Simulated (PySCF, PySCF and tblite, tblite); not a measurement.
# C₈H₈: conformers and averaged spectra, part 3 of 3

PySCF and tblite. Atoms count from 0. Earlier steps stand in the parts before.

### Step 13. Shieldings, conformer 1: PBE0/pcSseg-1 in acetone

What the job is given:

```
{"job": {"xc": "PBE0", "basis": "pcSseg-1", "solvent": "acetone", "kind": "nmr", "pop": false}, "charge": 0, "multiplicity": 1}
C      2.762978    -0.314252     0.725015
C      1.832441     0.520242     0.246288
C      0.413442     0.229194     0.005330
C     -0.400358     1.225739    -0.554468
C     -1.751415     0.998494    -0.804985
C     -2.319425    -0.235638    -0.497436
C     -1.523876    -1.237883     0.062362
C     -0.175888    -1.009083     0.310598
H      3.794342     0.017769     0.862389
H      2.541561    -1.350871     0.994765
H      2.136943     1.542795    -0.006520
H      0.041012     2.196356    -0.797429
H     -2.363669     1.790675    -1.242714
H     -3.379026    -0.418539    -0.691019
H     -1.961845    -2.208216     0.308901
H      0.429352    -1.803900     0.751951
```

The program printed:

```text
coarse grid: 13648 points
cycle   1  E = -309.1525884312  dE =  1.182e+00  |g| = 3.410e-01  |ddm| = 3.924e+00
cycle   2  E = -309.1615744834  dE = -8.986e-03  |g| = 3.095e-01  |ddm| = 7.950e-01
cycle   3  E = -309.1869657807  dE = -2.539e-02  |g| = 3.056e-02  |ddm| = 2.993e-01
cycle   4  E = -309.1869512402  dE =  1.454e-05  |g| = 3.098e-02  |ddm| = 5.169e-02
cycle   5  E = -309.1872093540  dE = -2.581e-04  |g| = 3.163e-03  |ddm| = 2.892e-02
cycle   6  E = -309.1872115529  dE = -2.199e-06  |g| = 8.604e-04  |ddm| = 3.533e-03
final grid: 132640 points
cycle   7  E = -309.2362493728  dE = -3.547e-05  |g| = 7.236e-03  |ddm| = 5.228e-02
cycle   8  E = -309.2362511350  dE = -1.762e-06  |g| = 6.917e-03  |ddm| = 1.556e-02
cycle   9  E = -309.2362640284  dE = -1.289e-05  |g| = 5.266e-04  |ddm| = 7.429e-03
cycle  10  E = -309.2362640838  dE = -5.537e-08  |g| = 2.315e-04  |ddm| = 6.354e-04
cycle  11  E = -309.2362640972  dE = -1.341e-08  |g| = 5.835e-05  |ddm| = 2.175e-04
cycle  12  E = -309.2362640980  dE = -7.595e-10  |g| = 2.326e-05  |ddm| = 7.348e-05
converged SCF energy = -309.2362640980

GIAO shielding tensors (ppm)
atom      isotropic    diamagn.    paramagn.     s11        s22        s33       span
  0 C       63.804     256.066    -192.262    -48.852     69.708    170.555    219.407
  1 C       39.645     250.523    -210.878    -74.857     53.119    140.672    215.529
  2 C       43.548     258.706    -215.158    -53.778      9.318    175.103    228.881
  3 C       48.308     251.242    -202.934    -51.373     34.761    161.538    212.911
  4 C       49.548     253.714    -204.166    -62.212     35.396    175.462    237.674
  5 C       49.839     254.009    -204.170    -60.125     33.604    176.039    236.164
  6 C       50.034     253.504    -203.471    -61.643     35.258    176.486    238.128
  7 C       56.426     251.833    -195.407    -50.042     37.522    181.797    231.839
  8 H       25.462      27.170      -1.708     23.558     24.039     28.789      5.231
  9 H       24.789      31.889      -7.099     22.370     23.118     28.880      6.509
 10 H       24.407      30.846      -6.439     21.659     23.141     28.421      6.761
 11 H       23.836      32.258      -8.422     20.396     23.597     27.514      7.118
 12 H       23.595      29.580      -5.985     20.342     24.074     26.367      6.025
 13 H       23.691      29.311      -5.620     20.561     24.217     26.296      5.735
 14 H       23.563      29.992      -6.430     20.120     24.075     26.494      6.375
 15 H       23.072      33.279     -10.207     18.631     22.954     27.631      9.000
```

Wall time 22 s (1 thread of Arm Neoverse V1, shared host); peak memory 1.1 GiB.

Key values: HOMO -6.67 eV, LUMO -1.17 eV; dipole 0.17 D.

### Step 14. Single-point energy, conformer 1: PBE0/def2-TZVP in acetone

The job, as its differences from that of step 13:

```diff
@@ -1,2 +1,2 @@
-{"job": {"xc": "PBE0", "basis": "pcSseg-1", "solvent": "acetone", "kind": "nmr", "pop": false}, "charge": 0, "multiplicity": 1}
+{"job": {"xc": "PBE0", "basis": "def2-TZVP", "solvent": "acetone", "kind": "sp"}, "charge": 0, "multiplicity": 1}
 C      2.762978    -0.314252     0.725015
```

The program printed:

```text
coarse grid: 13648 points
cycle   1  E = -309.3601391201  dE =  1.168e+00  |g| = 3.828e-01  |ddm| = 3.261e+00
cycle   2  E = -309.3664062890  dE = -6.267e-03  |g| = 3.598e-01  |ddm| = 7.001e-01
cycle   3  E = -309.4006647087  dE = -3.426e-02  |g| = 3.346e-02  |ddm| = 2.824e-01
cycle   4  E = -309.4007021962  dE = -3.749e-05  |g| = 3.030e-02  |ddm| = 4.468e-02
cycle   5  E = -309.4009426235  dE = -2.404e-04  |g| = 5.383e-03  |ddm| = 2.173e-02
cycle   6  E = -309.4009495701  dE = -6.947e-06  |g| = 1.450e-03  |ddm| = 4.749e-03
final grid: 132640 points
cycle   7  E = -309.3812884387  dE = -6.826e-05  |g| = 7.789e-03  |ddm| = 1.407e-01
cycle   8  E = -309.3812879873  dE =  4.513e-07  |g| = 7.765e-03  |ddm| = 1.338e-02
cycle   9  E = -309.3813041182  dE = -1.613e-05  |g| = 1.005e-03  |ddm| = 5.768e-03
cycle  10  E = -309.3813043309  dE = -2.127e-07  |g| = 4.253e-04  |ddm| = 9.288e-04
cycle  11  E = -309.3813043757  dE = -4.473e-08  |g| = 9.131e-05  |ddm| = 3.448e-04
cycle  12  E = -309.3813043776  dE = -1.893e-09  |g| = 3.237e-05  |ddm| = 1.061e-04
cycle  13  E = -309.3813043778  dE = -2.763e-10  |g| = 4.442e-06  |ddm| = 3.109e-05
converged SCF energy = -309.3813043778
```

Run time: 26 s. Hardware: 1 thread of Arm Neoverse V1, shared host; peak memory 1.1 GiB.

This run: HOMO -6.62 eV, LUMO -1.17 eV; dipole 0.23 D.

### Step 15. Averages: properties at PBE0/pcSseg-1 in acetone

What the job is given:

```
{"job": {"study": "conf", "smiles": "C=Cc1ccccc1", "search": {"seed": 9227, "n_embed": 90, "ff_keep": 14, "window": 4.0, "nmax": 5, "temps": [220, 260, 298.15, 340, 380], "t_ref": 298.15, "order": 0.002, "geom": true}, "level": {"nmr": {"xc": "PBE0", "basis": "pcSseg-1", "solvent": "acetone"}, "sp": {"xc": "PBE0", "basis": "def2-TZVP", "solvent": "acetone"}}, "kind": "conf"}, "charge": 0, "multiplicity": 1}
C      2.762978    -0.314252     0.725015
C      1.832441     0.520242     0.246288
C      0.413442     0.229194     0.005330
C     -0.400358     1.225739    -0.554468
C     -1.751415     0.998494    -0.804985
C     -2.319425    -0.235638    -0.497436
C     -1.523876    -1.237883     0.062362
C     -0.175888    -1.009083     0.310598
H      3.794342     0.017769     0.862389
H      2.541561    -1.350871     0.994765
H      2.136943     1.542795    -0.006520
H      0.041012     2.196356    -0.797429
H     -2.363669     1.790675    -1.242714
H     -3.379026    -0.418539    -0.691019
H     -1.961845    -2.208216     0.308901
H      0.429352    -1.803900     0.751951
```

The program printed:

```text
conformer  sym    E(xTB)   E(DFT)   G(298.15 K)  weight  dipole/D
    1     Cs      0.000    0.000    0.000   1.0000    0.229

mean shielding (ppm) by class
class atoms           220 K      260 K   298.15 K      340 K      380 K
  0 C  0             63.804     63.804     63.804     63.804     63.804
  1 C  1             39.645     39.645     39.645     39.645     39.645
  2 C  2             43.548     43.548     43.548     43.548     43.548
  3 C  3,7           52.367     52.367     52.367     52.367     52.367
  4 C  4,6           49.791     49.791     49.791     49.791     49.791
  5 C  5             49.839     49.839     49.839     49.839     49.839
  6 H  8             25.462     25.462     25.462     25.462     25.462
  7 H  9             24.789     24.789     24.789     24.789     24.789
  8 H  10            24.407     24.407     24.407     24.407     24.407
  9 H  11,15         23.454     23.454     23.454     23.454     23.454
 10 H  12,14         23.579     23.579     23.579     23.579     23.579
 11 H  13            23.691     23.691     23.691     23.691     23.691
```

Run time: 49 s. Hardware: 1 thread of Arm Neoverse V1, shared host. This counts the runs that the step sums up.

Against the first level, at 298 K (shifts, ppm; largest changes first):

```tsv
atoms	PBE0/pcSseg-1	PBE0/pcSseg-1 in acetone	change
C0	118.9	121.6	+2.8
C5	133.8	135.6	+1.8
C4, C6	134.0	135.6	+1.7
C3, C7	131.7	133.1	+1.4
C2	141.0	141.9	+0.8
C1	144.9	145.8	+0.8
H11, H15	7.54	7.79	+0.25
H9	6.21	6.45	+0.24
H8	5.55	5.78	+0.23
H12, H14	7.43	7.66	+0.23
```

Weights: from PBE0/def2-TZVP energies 1: 100 %; from PBE0/def2-TZVP in acetone energies 1: 100 % (with a dispersion term where the level has one and the same thermal terms, so they don't follow from the SCF energies alone). Times: 48 s and 49 s.

### Step 16. Shieldings, conformer 1: PBE0/pcSseg-1 in water

The job, as its differences from that of step 14:

```diff
@@ -1,2 +1,2 @@
-{"job": {"xc": "PBE0", "basis": "def2-TZVP", "solvent": "acetone", "kind": "sp"}, "charge": 0, "multiplicity": 1}
+{"job": {"xc": "PBE0", "basis": "pcSseg-1", "solvent": "water", "kind": "nmr", "pop": false}, "charge": 0, "multiplicity": 1}
 C      2.762978    -0.314252     0.725015
```

The program printed:

```text
coarse grid: 13648 points
cycle   1  E = -309.1532192719  dE =  1.181e+00  |g| = 3.401e-01  |ddm| = 3.924e+00
cycle   2  E = -309.1623728177  dE = -9.154e-03  |g| = 3.075e-01  |ddm| = 7.858e-01
cycle   3  E = -309.1874077898  dE = -2.503e-02  |g| = 3.111e-02  |ddm| = 2.951e-01
cycle   4  E = -309.1874008384  dE =  6.951e-06  |g| = 3.111e-02  |ddm| = 5.186e-02
cycle   5  E = -309.1876610305  dE = -2.602e-04  |g| = 3.044e-03  |ddm| = 2.878e-02
cycle   6  E = -309.1876630603  dE = -2.030e-06  |g| = 8.173e-04  |ddm| = 3.410e-03
final grid: 132640 points
cycle   7  E = -309.2366960234  dE = -3.557e-05  |g| = 7.202e-03  |ddm| = 5.241e-02
cycle   8  E = -309.2366979417  dE = -1.918e-06  |g| = 6.840e-03  |ddm| = 1.533e-02
cycle   9  E = -309.2367105505  dE = -1.261e-05  |g| = 4.954e-04  |ddm| = 7.270e-03
cycle  10  E = -309.2367105986  dE = -4.811e-08  |g| = 2.223e-04  |ddm| = 6.022e-04
cycle  11  E = -309.2367106109  dE = -1.234e-08  |g| = 5.571e-05  |ddm| = 2.087e-04
cycle  12  E = -309.2367106116  dE = -6.825e-10  |g| = 2.313e-05  |ddm| = 7.112e-05
converged SCF energy = -309.2367106116

GIAO shielding tensors (ppm)
atom      isotropic    diamagn.    paramagn.     s11        s22        s33       span
  0 C       63.649     256.096    -192.448    -49.065     69.347    170.663    219.728
  1 C       39.672     250.500    -210.829    -74.825     53.037    140.804    215.629
  2 C       43.571     258.753    -215.182    -53.781      9.384    175.109    228.891
  3 C       48.279     251.199    -202.921    -51.383     34.504    161.715    213.099
  4 C       49.493     253.710    -204.218    -62.274     35.178    175.576    237.850
  5 C       49.776     254.005    -204.229    -60.200     33.364    176.164    236.363
  6 C       49.980     253.492    -203.512    -61.697     35.034    176.603    238.299
  7 C       56.402     251.806    -195.404    -50.030     37.318    181.917    231.947
  8 H       25.443      27.160      -1.718     23.540     24.023     28.766      5.226
  9 H       24.769      31.863      -7.094     22.350     23.099     28.859      6.509
 10 H       24.390      30.837      -6.446     21.634     23.138     28.399      6.766
 11 H       23.814      32.244      -8.429     20.366     23.588     27.489      7.124
 12 H       23.576      29.575      -5.999     20.320     24.062     26.346      6.026
 13 H       23.673      29.308      -5.635     20.539     24.205     26.275      5.736
 14 H       23.544      29.982      -6.438     20.096     24.063     26.473      6.377
 15 H       23.052      33.256     -10.204     18.604     22.947     27.605      9.001
```

It took 22 s on 1 thread of Arm Neoverse V1, shared host; peak memory 1 GiB.

This run: HOMO -6.68 eV, LUMO -1.18 eV; dipole 0.18 D.

### Step 17. Single-point energy, conformer 1: PBE0/def2-TZVP in water

The job, as its differences from that of step 16:

```diff
@@ -1,2 +1,2 @@
-{"job": {"xc": "PBE0", "basis": "pcSseg-1", "solvent": "water", "kind": "nmr", "pop": false}, "charge": 0, "multiplicity": 1}
+{"job": {"xc": "PBE0", "basis": "def2-TZVP", "solvent": "water", "kind": "sp"}, "charge": 0, "multiplicity": 1}
 C      2.762978    -0.314252     0.725015
```

The program printed:

```text
coarse grid: 13648 points
cycle   1  E = -309.3607822262  dE =  1.167e+00  |g| = 3.819e-01  |ddm| = 3.261e+00
cycle   2  E = -309.3673553688  dE = -6.573e-03  |g| = 3.572e-01  |ddm| = 7.095e-01
cycle   3  E = -309.4011056206  dE = -3.375e-02  |g| = 3.379e-02  |ddm| = 2.790e-01
cycle   4  E = -309.4011425124  dE = -3.689e-05  |g| = 3.074e-02  |ddm| = 4.576e-02
cycle   5  E = -309.4013904829  dE = -2.480e-04  |g| = 5.186e-03  |ddm| = 2.194e-02
cycle   6  E = -309.4013969025  dE = -6.420e-06  |g| = 1.400e-03  |ddm| = 4.689e-03
final grid: 132640 points
cycle   7  E = -309.3817297221  dE = -6.840e-05  |g| = 7.742e-03  |ddm| = 1.408e-01
cycle   8  E = -309.3817296124  dE =  1.098e-07  |g| = 7.639e-03  |ddm| = 1.329e-02
cycle   9  E = -309.3817452275  dE = -1.562e-05  |g| = 9.371e-04  |ddm| = 5.668e-03
cycle  10  E = -309.3817454082  dE = -1.807e-07  |g| = 4.125e-04  |ddm| = 8.924e-04
cycle  11  E = -309.3817454502  dE = -4.202e-08  |g| = 8.988e-05  |ddm| = 3.384e-04
cycle  12  E = -309.3817454521  dE = -1.832e-09  |g| = 3.197e-05  |ddm| = 1.055e-04
cycle  13  E = -309.3817454523  dE = -2.689e-10  |g| = 4.254e-06  |ddm| = 3.107e-05
converged SCF energy = -309.3817454523
```

It took 27 s on 1 thread of Arm Neoverse V1, shared host; peak memory 1.1 GiB.

This run: HOMO -6.62 eV, LUMO -1.17 eV; dipole 0.23 D.

### Step 18. Boltzmann average: properties at PBE0/pcSseg-1 in water

What the job is given:

```
{"job": {"study": "conf", "smiles": "C=Cc1ccccc1", "search": {"seed": 9227, "n_embed": 90, "ff_keep": 14, "window": 4.0, "nmax": 5, "temps": [220, 260, 298.15, 340, 380], "t_ref": 298.15, "order": 0.002, "geom": true}, "level": {"nmr": {"xc": "PBE0", "basis": "pcSseg-1", "solvent": "water"}, "sp": {"xc": "PBE0", "basis": "def2-TZVP", "solvent": "water"}}, "kind": "conf"}, "charge": 0, "multiplicity": 1}
C      2.762978    -0.314252     0.725015
C      1.832441     0.520242     0.246288
C      0.413442     0.229194     0.005330
C     -0.400358     1.225739    -0.554468
C     -1.751415     0.998494    -0.804985
C     -2.319425    -0.235638    -0.497436
C     -1.523876    -1.237883     0.062362
C     -0.175888    -1.009083     0.310598
H      3.794342     0.017769     0.862389
H      2.541561    -1.350871     0.994765
H      2.136943     1.542795    -0.006520
H      0.041012     2.196356    -0.797429
H     -2.363669     1.790675    -1.242714
H     -3.379026    -0.418539    -0.691019
H     -1.961845    -2.208216     0.308901
H      0.429352    -1.803900     0.751951
```

The program printed:

```text
conformer  sym    E(xTB)   E(DFT)   G(298.15 K)  weight  dipole/D
    1     Cs      0.000    0.000    0.000   1.0000    0.231

mean shielding (ppm) by class
class atoms           220 K      260 K   298.15 K      340 K      380 K
  0 C  0             63.649     63.649     63.649     63.649     63.649
  1 C  1             39.672     39.672     39.672     39.672     39.672
  2 C  2             43.571     43.571     43.571     43.571     43.571
  3 C  3,7            52.34      52.34      52.34      52.34      52.34
  4 C  4,6           49.736     49.736     49.736     49.736     49.736
  5 C  5             49.776     49.776     49.776     49.776     49.776
  6 H  8             25.443     25.443     25.443     25.443     25.443
  7 H  9              24.77      24.77      24.77      24.77      24.77
  8 H  10             24.39      24.39      24.39      24.39      24.39
  9 H  11,15         23.433     23.433     23.433     23.433     23.433
 10 H  12,14          23.56      23.56      23.56      23.56      23.56
 11 H  13            23.673     23.673     23.673     23.673     23.673
```

It took 48 s on 1 thread of Arm Neoverse V1, shared host. This counts the runs that the step sums up.

Against the first level, at 298 K (shifts, ppm; largest changes first):

```tsv
atoms	PBE0/pcSseg-1	PBE0/pcSseg-1 in water	change
C0	118.9	121.8	+3.0
C5	133.8	135.7	+1.9
C4, C6	134.0	135.8	+1.8
C3, C7	131.7	133.2	+1.5
C2	141.0	141.9	+0.9
C1	144.9	145.8	+0.9
H11, H15	7.54	7.81	+0.27
H9	6.21	6.47	+0.25
H12, H14	7.43	7.68	+0.25
H8	5.55	5.80	+0.25
```

Weights: from PBE0/def2-TZVP energies 1: 100 %; from PBE0/def2-TZVP in water energies 1: 100 % (with a dispersion term where the level has one and the same thermal terms, so they don't follow from the SCF energies alone). Times: 48 s and 48 s.

### Step 19. Results

The summary covers parts 1 to 3.

```
                                quantity                                                 value
                              conformers  1; the first in weight is no. 1 (Cs), 100 % at 298 K
                 root-mean-square dipole                                                0.20 D
averaged $^{13}$C shifts (PBE0/pcSseg-1)          144.9, 141.0, 134.0, 133.8, 131.7, 118.9 ppm
 averaged $^{1}$H shifts (PBE0/pcSseg-1)                7.54, 7.43, 7.32, 6.63, 6.21, 5.55 ppm
```

The search found one conformer in the window, so the averages are its own values. Going from PBE0/pcSseg-1 to PBE0/pcSseg-1 in cyclohexane moves C0 most, by 1.0 ppm. Between PBE0/pcSseg-1 and PBE0/pcSseg-1 in chloroform, C0 changes most, by 1.9 ppm. Going from PBE0/pcSseg-1 to PBE0/pcSseg-1 in acetone moves C0 most, by 2.8 ppm. Going from PBE0/pcSseg-1 to PBE0/pcSseg-1 in water moves C0 most, by 3.0 ppm.
